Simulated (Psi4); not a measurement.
# B2PLYP/def2-TZVPP (core potential, density fitting for correlation) run of SrO (SMILES [O][Sr])

What is the energy change on altering one bond length of SrO at B2PLYP/def2-TZVPP (core potential, density fitting for correlation)? The job is set up through a QCSchema input.

The calculation is run with Psi4 1.11.

4 further runs of the same task are left out: 3 that didn't finish, 1 set aside as unsound or not needed.

## Step 1: The system as given

SrO: 2 atoms, total charge 0, spin state singlet. As SMILES, `[O][Sr]`. The coordinates come from a PBE0-D4/def2-TZVP relaxation.

Bond lengths: O1–Sr2 1.912 Å.

## Step 2: A single-point energy at B2PLYP/def2-TZVPP (core potential, density fitting for correlation)

File job.json:

```json
{
  "schema_name": "qcschema_input",
  "schema_version": 1,
  "molecule": {
    "schema_name": "qcschema_molecule",
    "schema_version": 2,
    "symbols": ["O", "Sr"],
    "geometry": [0.0, 0.0, 0.08600144, 0.0, 0.0, 3.69944125],
    "molecular_charge": 0,
    "molecular_multiplicity": 1,
    "fix_symmetry": "c1",
    "fix_com": true,
    "fix_orientation": true
  },
  "driver": "energy",
  "model": {
    "method": "b2plyp",
    "basis": "def2-TZVPP"
  },
  "keywords": {
    "puream": true,
    "e_convergence": 1e-09,
    "d_convergence": 1e-08,
    "scf_type": "pk",
    "dft_radial_points": 99,
    "dft_spherical_points": 590,
    "num_frozen_docc": 1
  }
}
```

The run is started by

```sh
psi4 --qcschema job.json -n 1 --memory 2200MB
```

stdout:

```text
[...]
    !!!  WARNING: ECP capability is in beta. Please check occupations closely.  !!!
[...]
  Running in c1 symmetry.
[...]
  Nuclear repulsion =   22.139568999767011
[...]
  Multiplicity = 1
[...]
  Nalpha       = 9
  Nbeta        = 9
[...]
    Number of basis functions: 71
[...]
   @RKS iter   1:  -105.13984182030792    5.80355e-02   1.51902e-02 ADIIS/DIIS
[...]
   @RKS iter  14:  -105.66609847395262   -1.03739e-12   2.38863e-09 DIIS
[...]
    Orbital Energies [Eh]
    ---------------------
    Doubly Occupied:
       1A    -19.543339     2A     -1.661451     3A     -0.975434
       4A     -0.902117     5A     -0.902117     6A     -0.757657
       7A     -0.217788     8A     -0.217788     9A     -0.205418
[...]
  @RKS Final Energy:  -105.66609847395262
   => Energetics <=
    Nuclear Repulsion Energy =             22.1395689997670111
    One-Electron Energy =                -200.3619621895476257
    Two-Electron Energy =                  78.8248106645513076
    DFT Exchange-Correlation Energy =      -6.2685159487233220
    Empirical Dispersion Energy =           0.0000000000000000
    VV10 Nonlocal Energy =                  0.0000000000000000
    Total Energy =                       -105.6660984739526157
[...]
 Multipole Moments:
 ------------------------------------------------------------------------------------
     Multipole            Electronic (a.u.)      Nuclear  (a.u.)        Total (a.u.)
 ------------------------------------------------------------------------------------
 L = 1.  Multiply by 2.5417464519 to convert [e a0] to [Debye]
 Dipole X            :          0.0000000            0.0000000            0.0000000
 Dipole Y            :          0.0000000            0.0000000            0.0000000
 Dipole Z            :        -33.8501414           37.6824240            3.8322826
 Magnitude           :                                                    3.8322826
[...]
```

The result, in JSON:

```text
{
 "driver": "energy",
 "model": {
  "method": "b2plyp",
  "basis": "def2-TZVPP"
 },
 "success": true,
 "return_result": -105.83138290162421,
 "properties": {
  "calcinfo_nbasis": 71,
  "calcinfo_nmo": 71,
  "calcinfo_nalpha": 9,
  "calcinfo_nbeta": 9,
  "calcinfo_natom": 2,
  "nuclear_repulsion_energy": 22.13956899976701,
  "return_energy": -105.83138290162421,
  "scf_one_electron_energy": -200.36196218954763,
  "scf_two_electron_energy": 78.82481066455131,
  "scf_xc_energy": -6.268515948723322,
  "scf_dipole_moment": [2.422351027326813e-09, 2.2301117187025172e-09, 3.8322826463219926],
  "scf_total_energy": -105.66609847395262,
  "scf_iterations": 14
 }
}
```

It took 12 s on 1 thread of Intel Xeon at 2.50GHz (Skylake/Cascade Lake), shared host; peak memory 0.46 GiB.

## Step 3: The distorted shape, same level

File input.json:

```json
{
 "schema_name": "qcschema_input",
 "schema_version": 1,
 "molecule": {
  "schema_name": "qcschema_molecule",
  "schema_version": 2,
  "symbols": ["O", "Sr"],
  "geometry": [0.0, 0.0, -0.4560665, 0.0, 0.0, 3.69944125],
  "molecular_charge": 0,
  "molecular_multiplicity": 1,
  "fix_symmetry": "c1",
  "fix_com": true,
  "fix_orientation": true
 },
 "driver": "energy",
 "model": {
  "method": "b2plyp",
  "basis": "def2-TZVPP"
 },
 "keywords": {
  "puream": true,
  "e_convergence": 1e-09,
  "d_convergence": 1e-08,
  "scf_type": "pk",
  "dft_radial_points": 99,
  "dft_spherical_points": 590,
  "num_frozen_docc": 1
 }
}
```

The run is started by

```sh
psi4 --qcschema input.json -n 1 --memory 2200MB
```

stdout:

```text
[...]
    !!!  WARNING: ECP capability is in beta. Please check occupations closely.  !!!
[...]
  Running in c1 symmetry.
[...]
  Nuclear repulsion =   19.251558368529093
[...]
  Multiplicity = 1
[...]
  Nalpha       = 9
  Nbeta        = 9
[...]
    Number of basis functions: 71
[...]
   @RKS iter   1:  -105.09275070219277   -2.62774e-04   1.48079e-02 ADIIS/DIIS
[...]
   @RKS iter  14:  -105.63956369799479   -8.50235e-11   7.05053e-09 DIIS
[...]
    Orbital Energies [Eh]
    ---------------------
    Doubly Occupied:
       1A    -19.552754     2A     -1.712686     3A     -0.956555
       4A     -0.950961     5A     -0.950961     6A     -0.803392
       7A     -0.196111     8A     -0.193921     9A     -0.193921
[...]
  @RKS Final Energy:  -105.63956369799479
   => Energetics <=
    Nuclear Repulsion Energy =             19.2515583685290927
    One-Electron Energy =                -194.3156603142733161
    Two-Electron Energy =                  75.6351576833099841
    DFT Exchange-Correlation Energy =      -6.2106194355605524
    Empirical Dispersion Energy =           0.0000000000000000
    VV10 Nonlocal Energy =                  0.0000000000000000
    Total Energy =                       -105.6395636979947881
[...]
 Multipole Moments:
 ------------------------------------------------------------------------------------
     Multipole            Electronic (a.u.)      Nuclear  (a.u.)        Total (a.u.)
 ------------------------------------------------------------------------------------
 L = 1.  Multiply by 2.5417464519 to convert [e a0] to [Debye]
 Dipole X            :          0.0000000            0.0000000            0.0000000
 Dipole Y            :          0.0000000            0.0000000            0.0000000
 Dipole Z            :        -28.8622946           33.3458805            4.4835859
 Magnitude           :                                                    4.4835859
[...]
```

The result, in JSON:

```text
{
 "driver": "energy",
 "model": {
  "method": "b2plyp",
  "basis": "def2-TZVPP"
 },
 "success": true,
 "return_result": -105.81662830366571,
 "properties": {
  "calcinfo_nbasis": 71,
  "calcinfo_nmo": 71,
  "calcinfo_nalpha": 9,
  "calcinfo_nbeta": 9,
  "calcinfo_natom": 2,
  "nuclear_repulsion_energy": 19.251558368529093,
  "return_energy": -105.81662830366571,
  "scf_one_electron_energy": -194.31566031427332,
  "scf_two_electron_energy": 75.63515768330998,
  "scf_xc_energy": -6.210619435560552,
  "scf_dipole_moment": [4.907186826910297e-09, 4.560568311327687e-09, 4.483585853961387],
  "scf_total_energy": -105.63956369799479,
  "scf_iterations": 14
 }
}
```

Run time: 11 s. Hardware: 1 thread of Intel Xeon at 2.50GHz (Skylake/Cascade Lake), shared host; peak memory 0.45 GiB.

## Step 4: Results

At B2PLYP/def2-TZVPP (core potential, density fitting for correlation), 1 core orbital frozen:

| quantity | value |
| --- | --- |
| first shape: total energy | -105.83138 Eh |
| first shape: HOMO energy (SCF part's orbitals) | -5.59 eV |
| first shape: LUMO energy (SCF part's orbitals) | -1.24 eV |
| first shape: HOMO–LUMO gap (SCF part's orbitals) | 4.35 eV |
| distorted shape: total energy | -105.81663 Eh |
| distorted shape: HOMO energy (SCF part's orbitals) | -5.28 eV |
| distorted shape: LUMO energy (SCF part's orbitals) | -1.70 eV |
| distorted shape: HOMO–LUMO gap (SCF part's orbitals) | 3.58 eV |
| energy change with the O1–Sr2 bond stretched from 1.912 to 2.199 Å | 0.401 eV |

With the O1–Sr2 bond stretched from 1.912 to 2.199 Å the energy rises by 0.40 eV (38.7 kJ/mol). The first shape isn't relaxed at this level, so the change isn't measured from a minimum.
